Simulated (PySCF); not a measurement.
# C6H6N6Ti (+2): ligand-field states, part 2 of 2

PySCF 2.14.0. Atoms count from 0.

## Step 7: Ligand-field states: state-averaged CASSCF (bond length × 1.05)

What the job is given:

```
{"job": {"kind": "lf", "basis": {"metal": "x2c-TZVPall", "ligand": "x2c-SVPall"}, "nevpt": true, "reuse": true}, "charge": 2, "metal": "Ti", "open_shell": "d2"}
Ti     0.000000     0.000000     0.000000
N      0.000000     0.000000     2.394000
C      0.000000     0.000000     3.544000
H      0.000000     0.000000     4.624000
N      0.000000     0.000000    -2.394000
C      0.000000     0.000000    -3.544000
H      0.000000     0.000000    -4.624000
N      2.394000     0.000000     0.000000
C      3.544000     0.000000     0.000000
H      4.624000     0.000000     0.000000
N     -2.394000     0.000000     0.000000
C     -3.544000     0.000000     0.000000
H     -4.624000     0.000000     0.000000
N      0.000000     2.394000     0.000000
C      0.000000     3.544000     0.000000
H      0.000000     4.624000     0.000000
N     -0.000000    -2.394000     0.000000
C     -0.000000    -3.544000     0.000000
H     -0.000000    -4.624000     0.000000
```

Level: state-averaged CASSCF of the metal d shell, SC-NEVPT2 on the averaged canonical orbitals, state-interaction spin-orbit coupling.

The log of the run:

```text
basis functions 246, electrons 104, active (2e, 5o)
start from the orbitals of the previous structure
stage 1: DIIS on the effective Fock matrix, level shift 0.30
cycle   1  E = -1409.0521056736  dE = -1.409e+03  max|g| = 1.439e+00
cycle   2  E = -1409.5126682756  dE = -4.606e-01  max|g| = 2.201e-01
cycle   3  E = -1409.5336942951  dE = -2.103e-02  max|g| = 3.780e-02
cycle   4  E = -1409.5356098432  dE = -1.916e-03  max|g| = 9.321e-03
cycle   5  E = -1409.5358250136  dE = -2.152e-04  max|g| = 3.646e-03
cycle   6  E = -1409.5358657898  dE = -4.078e-05  max|g| = 1.870e-03
cycle   7  E = -1409.5358743995  dE = -8.610e-06  max|g| = 9.255e-04
cycle   8  E = -1409.5358761922  dE = -1.793e-06  max|g| = 4.474e-04
cycle   9  E = -1409.5358765648  dE = -3.726e-07  max|g| = 2.029e-04
cycle  10  E = -1409.5358766289  dE = -6.410e-08  max|g| = 9.412e-05
cycle  11  E = -1409.5358766399  dE = -1.096e-08  max|g| = 4.107e-05
cycle  12  E = -1409.5358766421  dE = -2.206e-09  max|g| = 1.814e-05
cycle  13  E = -1409.5358766425  dE = -4.229e-10  max|g| = 8.162e-06
converged average energy = -1409.5358766425

 mult deg   label        CASSCF/cm-1   NEVPT2/cm-1
   3   3   3T1g                0.0           0.0
   1   3   1T2g            11222.2        9401.5
   3   3   3T2g             7990.0        9666.8
   1   2   1Eg             11607.1        9711.1
   3   3   3T1g            19455.6       18524.4
   1   1   1A1g            22139.1       19868.6
   3   1   3A2g            17509.8       20514.0
   1   3   1T2g            21806.8       21266.3
   1   3   1T1g            24312.7       23802.9
   1   2   1Eg             31810.1       32526.0
   1   1   1A1g            51209.6       46208.6

spin-orbit levels / cm-1
      0.00  x2  3T1g 1.00
      2.92  x3  3T1g 1.00
    164.96  x3  3T1g 1.00
    246.28  x1  3T1g 1.00
   9412.64  x3  1T2g 0.81 3T2g 0.19
   9697.10  x1  3T2g 1.00
   9769.13  x2  3T2g 0.65 1Eg 0.35
   9781.85  x3  3T2g 1.00
   9797.64  x3  3T2g 0.81 1T2g 0.19
   9810.52  x2  1Eg 0.65 3T2g 0.35
  18497.12  x1  3T1g 1.00
  18558.00  x3  3T1g 1.00
  18663.13  x3  3T1g 1.00
  18665.31  x2  3T1g 1.00
  19961.22  x1  1A1g 1.00
  20585.61  x3  3A2g 0.98
  21372.24  x3  1T2g 0.98
  23889.79  x3  1T1g 1.00
  32614.14  x2  1Eg 1.00
  46297.45  x1  1A1g 1.00
```

Run time: 25 s. Hardware: 1 thread of Arm Neoverse V1, shared host; peak memory 0.67 GiB.

Key values:

```csv
quantity,value
spin-orbit constant ζ,119 cm⁻¹
```

Powder susceptibility:

| T (K) | χT (cm³ K/mol) | μ(eff) |
| --- | --- | --- |
| 2 | 0.067 | 0.73 |
| 20 | 0.194 | 1.24 |
| 100 | 0.639 | 2.26 |
| 300 | 1.120 | 2.99 |

## Step 8: Ligand-field states: state-averaged CASSCF (bond length × 1.09)

What the job is given:

```
{"job": {"kind": "lf", "basis": {"metal": "x2c-TZVPall", "ligand": "x2c-SVPall"}, "nevpt": true, "reuse": true}, "charge": 2, "metal": "Ti", "open_shell": "d2"}
Ti     0.000000     0.000000     0.000000
N      0.000000     0.000000     2.485200
C      0.000000     0.000000     3.635200
H      0.000000     0.000000     4.715200
N      0.000000     0.000000    -2.485200
C      0.000000     0.000000    -3.635200
H      0.000000     0.000000    -4.715200
N      2.485200     0.000000     0.000000
C      3.635200     0.000000     0.000000
H      4.715200     0.000000     0.000000
N     -2.485200     0.000000     0.000000
C     -3.635200     0.000000     0.000000
H     -4.715200     0.000000     0.000000
N      0.000000     2.485200     0.000000
C      0.000000     3.635200     0.000000
H      0.000000     4.715200     0.000000
N     -0.000000    -2.485200     0.000000
C     -0.000000    -3.635200     0.000000
H     -0.000000    -4.715200     0.000000
```

Method: state-averaged CASSCF of the metal d shell, SC-NEVPT2 on the averaged canonical orbitals, state-interaction spin-orbit coupling.

The log of the run:

```text
basis functions 246, electrons 104, active (2e, 5o)
start from the orbitals of the previous structure
stage 1: DIIS on the effective Fock matrix, level shift 0.30
cycle   1  E = -1408.9747124938  dE = -1.409e+03  max|g| = 1.383e+00
cycle   2  E = -1409.5039525199  dE = -5.292e-01  max|g| = 2.235e-01
cycle   3  E = -1409.5308739199  dE = -2.692e-02  max|g| = 5.229e-02
cycle   4  E = -1409.5336012417  dE = -2.727e-03  max|g| = 1.179e-02
cycle   5  E = -1409.5339232496  dE = -3.220e-04  max|g| = 4.391e-03
cycle   6  E = -1409.5339839722  dE = -6.072e-05  max|g| = 2.215e-03
cycle   7  E = -1409.5339958343  dE = -1.186e-05  max|g| = 1.123e-03
cycle   8  E = -1409.5339982051  dE = -2.371e-06  max|g| = 5.320e-04
cycle   9  E = -1409.5339986694  dE = -4.642e-07  max|g| = 2.462e-04
cycle  10  E = -1409.5339987473  dE = -7.786e-08  max|g| = 1.152e-04
cycle  11  E = -1409.5339987622  dE = -1.491e-08  max|g| = 5.087e-05
cycle  12  E = -1409.5339987653  dE = -3.170e-09  max|g| = 2.284e-05
cycle  13  E = -1409.5339987660  dE = -6.703e-10  max|g| = 1.030e-05
cycle  14  E = -1409.5339987662  dE = -1.528e-10  max|g| = 4.554e-06
converged average energy = -1409.5339987662

 mult deg   label        CASSCF/cm-1   NEVPT2/cm-1
   3   3   3T1g                0.0           0.0
   3   3   3T2g             6109.3        7318.2
   1   3   1T2g            11456.4        9620.4
   1   2   1Eg             11941.5       10038.5
   3   1   3A2g            13439.8       15669.2
   3   3   3T1g            17919.8       16557.3
   1   3   1T2g            20374.8       19404.8
   1   1   1A1g            21678.3       19699.2
   1   3   1T1g            22676.5       21777.4
   1   2   1Eg             27865.1       27846.4
   1   1   1A1g            48453.9       42613.7

spin-orbit levels / cm-1
      0.00  x2  3T1g 1.00
      3.97  x3  3T1g 1.00
    172.26  x3  3T1g 1.00
    257.26  x1  3T1g 1.00
   7351.92  x1  3T2g 1.00
   7368.83  x3  3T2g 1.00
   7439.00  x3  3T2g 1.00
   7441.53  x2  3T2g 1.00
   9719.07  x3  1T2g 1.00
  10127.26  x2  1Eg 1.00
  15760.29  x3  3A2g 1.00
  16533.35  x1  3T1g 1.00
  16593.08  x3  3T1g 1.00
  16704.46  x3  3T1g 1.00
  16706.40  x2  3T1g 1.00
  19501.13  x3  1T2g 1.00
  19792.44  x1  1A1g 1.00
  21869.03  x3  1T1g 1.00
  27939.35  x2  1Eg 1.00
  42707.60  x1  1A1g 1.00
```

Run time: 25 s. Hardware: 1 thread of Arm Neoverse V1, shared host; peak memory 0.67 GiB.

Key values:

| quantity | value |
| --- | --- |
| spin-orbit constant ζ | 120 cm⁻¹ |

Powder susceptibility:

```
T (K)  χT (cm³ K/mol)  μ(eff)
    2           0.049    0.63
   20           0.180    1.20
  100           0.623    2.23
  300           1.128    3.00
```

## Step 9: The runs side by side

From the NEVPT2 states (cm⁻¹; the spread is that of the fitted one-electron ligand-field levels):

```csv
step,setting,ground state,next state,orbital spread,Racah B,ζ,"μ(eff), 300 K"
2,as given,3T1g,1T2g at 8931,14772,681,116,2.98
3,bond length × 0.92,3T1g,1T2g at 7590,25867,626,110,2.97
4,bond length × 0.95,3T1g,1T2g at 8187,20943,653,113,2.97
5,bond length × 0.98,3T1g,1T2g at 8668,16974,672,115,2.98
6,bond length × 1.02,3T1g,1T2g at 9149,12871,688,118,2.98
7,bond length × 1.05,3T1g,1T2g at 9402,10492,696,119,2.99
8,bond length × 1.09,3T1g,3T2g at 7318,8024,704,120,3.00
```

## Step 10: Results

This closing draws on all 2 parts.

| quantity | value |
| --- | --- |
| spin-orbit constant ζ (step 2, state-averaged CASSCF) | 116 cm⁻¹ |
| ground multiplicity, μ(eff) at 300 K (step 2, 6 donors at 2.28 Å) | 3, 2.98 μB |
| ground multiplicity, μ(eff) at 300 K (step 3, 6 donors at 2.10 Å) | 3, 2.97 μB |
| ground multiplicity, μ(eff) at 300 K (step 4, 6 donors at 2.17 Å) | 3, 2.97 μB |
| ground multiplicity, μ(eff) at 300 K (step 5, 6 donors at 2.23 Å) | 3, 2.98 μB |
| ground multiplicity, μ(eff) at 300 K (step 6, 6 donors at 2.33 Å) | 3, 2.98 μB |
| ground multiplicity, μ(eff) at 300 K (step 7, 6 donors at 2.39 Å) | 3, 2.99 μB |
| ground multiplicity, μ(eff) at 300 K (step 8, 6 donors at 2.49 Å) | 3, 3.00 μB |

In words: In step 2, χT goes from 0.09 at 2 K to 1.11 cm³ K/mol at 300 K, as higher levels fill or mix in. The spread of the ligand-field levels runs from 8024 cm⁻¹ (bond length × 1.09) to 25867 cm⁻¹ (bond length × 0.92); μ(eff) at 300 K: 2.97 to 3.00 μB.
